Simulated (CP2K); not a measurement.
# CH9BOSi2 (SMILES CBO[SiH2][SiH3]) at PM6, part 2 of 2

CP2K 2026.2. Earlier steps stand in the parts before.

### 3 The distorted shape at the same level

Input file calc.inp:

```
&GLOBAL
  PROJECT_NAME calc
  RUN_TYPE ENERGY
  PRINT_LEVEL MEDIUM
&END
&FORCE_EVAL
  METHOD QS
  &DFT
    # Quickstep
    &QS
      METHOD PM6
      EPS_DEFAULT 1.0E-10
      &SE
        &COULOMB
          CUTOFF [angstrom] 50
          RC_RANGE [angstrom] 0
        &END
        &EXCHANGE
          CUTOFF [angstrom] 50
          RC_RANGE [angstrom] 0
        &END
      &END
    &END
    # no periodic images
    &POISSON
      PERIODIC NONE
      POISSON_SOLVER ANALYTIC
    &END
    &SCF
      SCF_GUESS ATOMIC
      EPS_SCF 1.0E-07
      MAX_SCF 80
      ADDED_MOS 2
      &DIAGONALIZATION
        ALGORITHM STANDARD
      &END
      &MIXING
        METHOD DIRECT_P_MIXING
        ALPHA 0.4
      &END
    &END
    # extra output
    &PRINT
      &MOMENTS
        PERIODIC F
        REFERENCE COM
        MAX_MOMENT 1
      &END
      &MO ON
        ENERGIES T
        OCCUPATION_NUMBERS T
        NDIGITS 6
        &EACH
          QS_SCF 0
        &END
        ADD_LAST NUMERIC
      &END
      &HIRSHFELD OFF
      &END
    &END
  &END
  # atoms, cell and kinds
  &SUBSYS
    &CELL
      ABC 17 16.3 17.5
      PERIODIC NONE
    &END
    &COORD
      C     -1.571439     0.092190     1.521599
      B     -0.344967    -0.922666     1.459775
      O      1.014386    -0.099740     1.260808
      Si     1.455448    -0.474956    -0.475079
      Si     0.457743     0.799777    -1.971310
      H     -1.336060     1.183011     1.096434
      H     -2.115335     0.231384     2.281519
      H     -2.113115    -0.448412     0.503811
      H     -0.383415    -1.895799     1.951481
      H      2.904950    -0.352399    -0.615843
      H      0.910136    -1.917636    -0.558680
      H      0.900625     2.347341    -1.530594
      H     -0.974980     0.660931    -1.786133
      H      0.923803     0.573853    -3.223064
    &END
    &TOPOLOGY
      &CENTER_COORDINATES
      &END
    &END
  &END
&END
```

Command:

```console
$ OMP_NUM_THREADS=1 cp2k.psmp -i calc.inp -o calc.out
```

What it wrote:

```text
CP2K| version string:                                       CP2K version 2026.2
 CP2K| Input file name                                                  calc.inp

 GLOBAL| Basis set file name                                           BASIS_SET
 GLOBAL| Potential file name                                           POTENTIAL
 GLOBAL| Coordinate file name                                      __STD_INPUT__
 GLOBAL| Method name                                                        CP2K
 GLOBAL| Project name                                                       calc
 GLOBAL| Run type                                                         ENERGY
 GLOBAL| FFT library                                                       FFTW3
 GLOBAL| Diagonalization library                                       ScaLAPACK
 GLOBAL| Global print level                                               MEDIUM
 GLOBAL| Total number of message passing processes                             1
 GLOBAL| Number of threads for this process                                    1
 GLOBAL| CPU model name                                                  UNKNOWN

 CELL| Volume [angstrom^3]:                                          4849.250000
 CELL| Vector a [angstrom]:      17.000     0.000     0.000   |a| =    17.000000
 CELL| Vector b [angstrom]:       0.000    16.300     0.000   |b| =    16.300000
 CELL| Vector c [angstrom]:       0.000     0.000    17.500   |c| =    17.500000
 CELL| Angle (b,c), alpha [degree]:                                    90.000000
 CELL| Angle (a,c), beta  [degree]:                                    90.000000
 CELL| Angle (a,b), gamma [degree]:                                    90.000000
 CELL| Numerically orthorhombic:                                             YES
 CELL| Periodicity                                                          NONE

 GENERATE|  Preliminary Number of Bonds generated:                             0
 GENERATE|  Achieved consistency in connectivity generation.

                                   2008 - 2015

 SEMIEMPIRICAL|                             Coulomb Integral cutoff/taper values
 SEMIEMPIRICAL| Cutoff [a.u.]                                             94.486
 SEMIEMPIRICAL| Taper  [a.u.]                                             94.486
 SEMIEMPIRICAL| Range  [a.u.]                                              0.000

 SEMIEMPIRICAL|                            Exchange Integral cutoff/taper values
 SEMIEMPIRICAL| Cutoff [a.u.]                                             94.486
 SEMIEMPIRICAL| Taper  [a.u.]                                             94.486
 SEMIEMPIRICAL| Range  [a.u.]                                              0.000

 ATOMIC KIND INFORMATION

  1. Atomic kind: C                                     Number of atoms:       1

     Orbital Basis Set                                             Carbon_STO-6G

       Number of orbital shell sets:                                           2
       Number of orbital shells:                                               2
       Number of primitive Cartesian functions:                               12
       Number of Cartesian basis functions:                                    4
       Number of spherical basis functions:                                    4
       Norm type:                                                              2

     AE Potential information for                                         Carbon
       Gaussian exponent of the core charge distribution:               3.373250
       Electronic configuration (s p d ...):                       2   2   0   0

  2. Atomic kind: B                                     Number of atoms:       1

     Orbital Basis Set                                              Boron_STO-6G

       Number of orbital shell sets:                                           2
       Number of orbital shells:                                               2
       Number of primitive Cartesian functions:                               12
       Number of Cartesian basis functions:                                    4
       Number of spherical basis functions:                                    4
       Norm type:                                                              2

     AE Potential information for                                          Boron
       Gaussian exponent of the core charge distribution:               2.974420
       Electronic configuration (s p d ...):                       2   1   0   0

  3. Atomic kind: O                                     Number of atoms:       1

     Orbital Basis Set                                             Oxygen_STO-6G

       Number of orbital shell sets:                                           2
       Number of orbital shells:                                               2
       Number of primitive Cartesian functions:                               12
       Number of Cartesian basis functions:                                    4
       Number of spherical basis functions:                                    4
       Norm type:                                                              2

     AE Potential information for                                         Oxygen
       Gaussian exponent of the core charge distribution:               3.753049
       Electronic configuration (s p d ...):                       2   4   0   0

  4. Atomic kind: Si                                    Number of atoms:       2

     Orbital Basis Set                                            Silicon_STO-6G

       Number of orbital shell sets:                                           3
       Number of orbital shells:                                               3
       Number of primitive Cartesian functions:                               18
       Number of Cartesian basis functions:                                   10
       Number of spherical basis functions:                                    9
       Norm type:                                                              2

     AE Potential information for                                        Silicon
       Gaussian exponent of the core charge distribution:               1.623245
       Electronic configuration (s p d ...):                       2   2   0   0

  5. Atomic kind: H                                     Number of atoms:       9

     Orbital Basis Set                                           Hydrogen_STO-6G

       Number of orbital shell sets:                                           1
       Number of orbital shells:                                               1
       Number of primitive Cartesian functions:                                6
       Number of Cartesian basis functions:                                    1
       Number of spherical basis functions:                                    1
       Norm type:                                                              2

     AE Potential information for                                       Hydrogen
       Gaussian exponent of the core charge distribution:              12.500000
       Electronic configuration (s p d ...):                       1   0   0   0

 MOLECULE KIND INFORMATION

 All atoms are their own molecule, skipping detailed information

 TOTAL NUMBERS AND MAXIMUM NUMBERS

  Total number of            - Atomic kinds:                                   5
                             - Atoms:                                         14
                             - Shell sets:                                    21
                             - Shells:                                        21
                             - Primitive Cartesian functions:                126
                             - Cartesian basis functions:                     41
                             - Spherical basis functions:                     39

  Maximum angular momentum of the orbital basis functions:                     2

 MODULE QUICKSTEP: ATOMIC COORDINATES IN ANGSTROM

   Atom Kind Element         X             Y             Z       Z(eff)     Mass
      1    1 C     6      6.533754      8.027338     10.742372   4.0000  12.0107
      2    2 B     5      7.760225      7.012482     10.680548   3.0000  10.8110
      3    3 O     8      9.119578      7.835408     10.481580   6.0000  15.9994
      4    4 Si   14      9.560640      7.460192      8.745693   4.0000  28.0855
      5    4 Si   14      8.562935      8.734924      7.249463   4.0000  28.0855
      6    5 H     1      6.769132      9.118158     10.317206   1.0000   1.0079
      7    5 H     1      5.989858      8.166532     11.502292   1.0000   1.0079
      8    5 H     1      5.992077      7.486736      9.724583   1.0000   1.0079
      9    5 H     1      7.721777      6.039349     11.172254   1.0000   1.0079
     10    5 H     1     11.010143      7.582749      8.604929   1.0000   1.0079
     11    5 H     1      9.015328      6.017512      8.662092   1.0000   1.0079
     12    5 H     1      9.005817     10.282489      7.690179   1.0000   1.0079
     13    5 H     1      7.130212      8.596079      7.434640   1.0000   1.0079
     14    5 H     1      9.028995      8.509001      5.997709   1.0000   1.0079

 SCF PARAMETERS         Density guess:                                    ATOMIC
                        --------------------------------------------------------
                        max_scf:                                              80
                        max_scf_history:                                       0
                        max_diis:                                              4
                        --------------------------------------------------------
                        eps_scf:                                        1.00E-07
                        eps_scf_history:                                0.00E+00
                        eps_diis:                                       1.00E-01
                        eps_eigval:                                     1.00E-05
                        --------------------------------------------------------
                        level_shift [a.u.]:                             0.000000
                        added MOs                                         2    0
                        --------------------------------------------------------
                        Mixing method:                           DIRECT_P_MIXING
                        --------------------------------------------------------
                        No outer SCF

 PW_GRID| Information for grid number                                          1
 PW_GRID| Cutoff [a.u.]                                                      1.0
 PW_GRID| spherical cutoff:                                                   NO
 PW_GRID|   Bounds   1             -7       7                Points:          15
 PW_GRID|   Bounds   2             -7       7                Points:          15
 PW_GRID|   Bounds   3             -7       7                Points:          15
 PW_GRID| Volume element (a.u.^3)   9.696         Volume (a.u.^3)     32724.3615
 PW_GRID| Grid span                                                    FULLSPACE

 POISSON| Solver                                                        ANALYTIC
 POISSON| Periodicity                                                       NONE

 Extrapolation method: initial_guess

 Number of electrons:                                                         30
 Number of occupied orbitals:                                                 15
 Number of molecular orbitals:                                                17

 Number of orbital functions:                                                 39
 Number of independent orbital functions:                                     39

 SCF WAVEFUNCTION OPTIMIZATION

  Step     Update method      Time    Convergence         Total energy    Change
  ------------------------------------------------------------------------------
     1 P_Mix/Diag. 0.40E+00    0.0     0.81414272       -19.8785018617 -1.99E+01
     2 P_Mix/Diag. 0.40E+00    0.0     0.48704032       -22.2237674391 -2.35E+00
     3 P_Mix/Diag. 0.40E+00    0.0     0.28778857       -23.9462218707 -1.72E+00
     4 P_Mix/Diag. 0.40E+00    0.0     0.16886666       -25.1042805030 -1.16E+00
     5 P_Mix/Diag. 0.40E+00    0.0     0.10117677       -25.8484818093 -7.44E-01
     6 P_Mix/Diag. 0.40E+00    0.0     0.06275505       -26.3149820160 -4.67E-01
     7 DIIS/Diag.  0.47E-02    0.0     0.09288519       -26.6033059866 -2.88E-01
     8 DIIS/Diag.  0.22E-02    0.0     0.01674020       -27.0569480075 -4.54E-01
     9 DIIS/Diag.  0.50E-02    0.0     0.02206165       -27.0563344683  6.14E-04
    10 DIIS/Diag.  0.26E-02    0.0     0.00860032       -27.0570424330 -7.08E-04
    11 DIIS/Diag.  0.36E-03    0.0     0.00074728       -27.0571091413 -6.67E-05
    12 DIIS/Diag.  0.24E-03    0.0     0.00053970       -27.0571111436 -2.00E-06
    13 DIIS/Diag.  0.22E-04    0.0     0.00016966       -27.0571118387 -6.95E-07
    14 DIIS/Diag.  0.62E-05    0.0     0.00003784       -27.0571118691 -3.04E-08
    15 DIIS/Diag.  0.34E-05    0.0     0.00004027       -27.0571118714 -2.30E-09
    16 DIIS/Diag.  0.54E-06    0.0     0.00000622       -27.0571118722 -8.45E-10
    17 DIIS/Diag.  0.21E-06    0.0     0.00000068       -27.0571118723 -2.46E-11
    18 DIIS/Diag.  0.11E-06    0.0     0.00000023       -27.0571118723 -1.05E-12
    19 DIIS/Diag.  0.80E-07    0.0     0.00000012       -27.0571118723 -2.06E-13
    20 DIIS/Diag.  0.71E-07    0.0     0.00000021       -27.0571118723 -4.97E-14
    21 DIIS/Diag.  0.70E-07    0.0     0.00000015       -27.0571118723 -2.84E-14
    22 DIIS/Diag.  0.50E-07    0.0     0.00000007       -27.0571118723 -2.84E-14

  *** SCF run converged in    22 steps ***

  Core-core repulsion energy [eV]:                           1852.49808908077853
  Core Hamiltonian energy [eV]:                             -1158.19742078855916
  Two-electron integral energy [eV]:                        -2861.12425099690518
  Electronic energy [eV]:                                   -2588.75954628701220

  Total energy [eV]:                                         -736.26145720623322

  Atomic reference energy [eV]:                               735.55703833803159
  Heat of formation [kcal/mol]:                               -16.24428629088898

 MO| EIGENVALUES AND OCCUPATION NUMBERS
 MO|
 MO|  Index      Eigenvalue [a.u.]        Eigenvalue [eV]             Occupation
 MO|      1              -0.982995             -26.748658               2.000000
 MO|      2              -0.886814             -24.131433               2.000000
 MO|      3              -0.751674             -20.454096               2.000000
 MO|      4              -0.636136             -17.310154               2.000000
 MO|      5              -0.623386             -16.963207               2.000000
 MO|      6              -0.533628             -14.520757               2.000000
 MO|      7              -0.517533             -14.082800               2.000000
 MO|      8              -0.472434             -12.855592               2.000000
 MO|      9              -0.457386             -12.446113               2.000000
 MO|     10              -0.449028             -12.218665               2.000000
 MO|     11              -0.443123             -12.057999               2.000000
 MO|     12              -0.421719             -11.475560               2.000000
 MO|     13              -0.403888             -10.990356               2.000000
 MO|     14              -0.380501             -10.353970               2.000000
 MO|     15              -0.320210              -8.713360               2.000000
 MO|     16              -0.023191              -0.631065               0.000000
 MO|     17              -0.006806              -0.185195               0.000000
 MO| Sum:                                                              30.000000
 MO| E(Fermi):           -0.320210 a.u.         -8.713360 eV
 MO| Band gap:            0.297019 a.u.          8.082295 eV

 POPULATION ANALYSIS

  # Atom   Element   Kind        Atomic population                    Net charge
       1      C         1                 4.634820                     -0.634820
       2      B         2                 2.552701                      0.447299
       3      O         3                 6.649371                     -0.649371
       4      Si        4                 3.671324                      0.328676
       5      Si        4                 3.902758                      0.097242
       6      H         5                 0.825293                      0.174707
       7      H         5                 0.841554                      0.158446
       8      H         5                 0.839380                      0.160620
       9      H         5                 0.950412                      0.049588
      10      H         5                 1.010254                     -0.010254
      11      H         5                 1.038510                     -0.038510
      12      H         5                 1.006101                     -0.006101
      13      H         5                 1.039427                     -0.039427
      14      H         5                 1.038095                     -0.038095
 # Total charge                          30.000000                     -0.000000

 SE_DIPOLE| Dipole type                                             non-periodic
 SE_DIPOLE| Moment [a.u.]           0.64587516       0.42106848       1.01401509
 SE_DIPOLE| Moment [Debye]          1.64165076       1.07024923       2.57736902
 SE_DIPOLE| Derivative [a.u.]       0.00000000       0.00000000       0.00000000

 ENERGY| Total FORCE_EVAL ( QS ) energy [hartree]            -27.057111872273957

 MEMORY| Estimated peak process memory [MiB]                                 139

 -------------------------------------------------------------------------------
 ----                             MULTIGRID INFO                            ----
 -------------------------------------------------------------------------------
 total grid count     :          3660              cutoff [a.u.]            1.00

 -------------------------------------------------------------------------------
 -                                                                             -
 -                                T I M I N G                                  -
 -                                                                             -
 -------------------------------------------------------------------------------
 SUBROUTINE                       CALLS  ASD         SELF TIME        TOTAL TIME
                                MAXIMUM       AVERAGE  MAXIMUM  AVERAGE  MAXIMUM
 CP2K                                 1  1.0    0.004    0.004    0.080    0.080
 qs_energies                          1  2.0    0.000    0.000    0.068    0.068
 scf_env_do_scf                       1  3.0    0.000    0.000    0.065    0.065
 scf_env_do_scf_inner_loop           22  4.0    0.002    0.002    0.065    0.065
 qs_scf_new_mos                      22  5.0    0.000    0.000    0.042    0.042
 calculate_dm_sparse                 22  6.0    0.000    0.000    0.022    0.022
 cp_dbcsr_plus_fm_fm_t               22  7.0    0.000    0.000    0.022    0.022
 qs_ks_update_qs_env                 22  5.0    0.000    0.000    0.018    0.018
 rebuild_ks_matrix                   22  6.0    0.000    0.000    0.017    0.017
 build_se_fock_matrix                22  7.0    0.000    0.000    0.017    0.017
 dbcsr_multiply_generic              22  8.0    0.001    0.001    0.017    0.017
 build_fock_matrix_coulomb           22  8.0    0.004    0.004    0.010    0.010
 eigensolver_simple                  22  6.0    0.001    0.001    0.008    0.008
 make_m2s                            44  9.0    0.001    0.001    0.007    0.007
 cp_fm_syevd                         22  7.0    0.007    0.007    0.007    0.007
 -------------------------------------------------------------------------------

 -------------------------------------------------------------------------------
```

Wall time 0.48 s (1 thread of Arm Neoverse N1, shared host); peak memory 0.14 GiB.

### 4 What came out

What follows sums up all 2 parts.

At PM6:

| quantity | value |
| --- | --- |
| first shape: total energy | -27.13571 Eh |
| first shape: dipole moment | 1.51 D |
| first shape: HOMO energy | -8.65 eV |
| first shape: LUMO energy | -0.49 eV |
| first shape: HOMO–LUMO gap | 8.15 eV |
| first shape: heat of formation | -65.6 kcal/mol |
| distorted shape: total energy | -27.05711 Eh |
| distorted shape: dipole moment | 3.24 D |
| distorted shape: HOMO energy | -8.71 eV |
| distorted shape: LUMO energy | -0.63 eV |
| distorted shape: HOMO–LUMO gap | 8.08 eV |
| distorted shape: heat of formation | -16.2 kcal/mol |
| energy change with the atoms displaced | 2.139 eV |

In words: With the atoms displaced the energy rises by 2.14 eV (206 kJ/mol). The first shape isn't relaxed at this level, so the change isn't measured from a minimum.
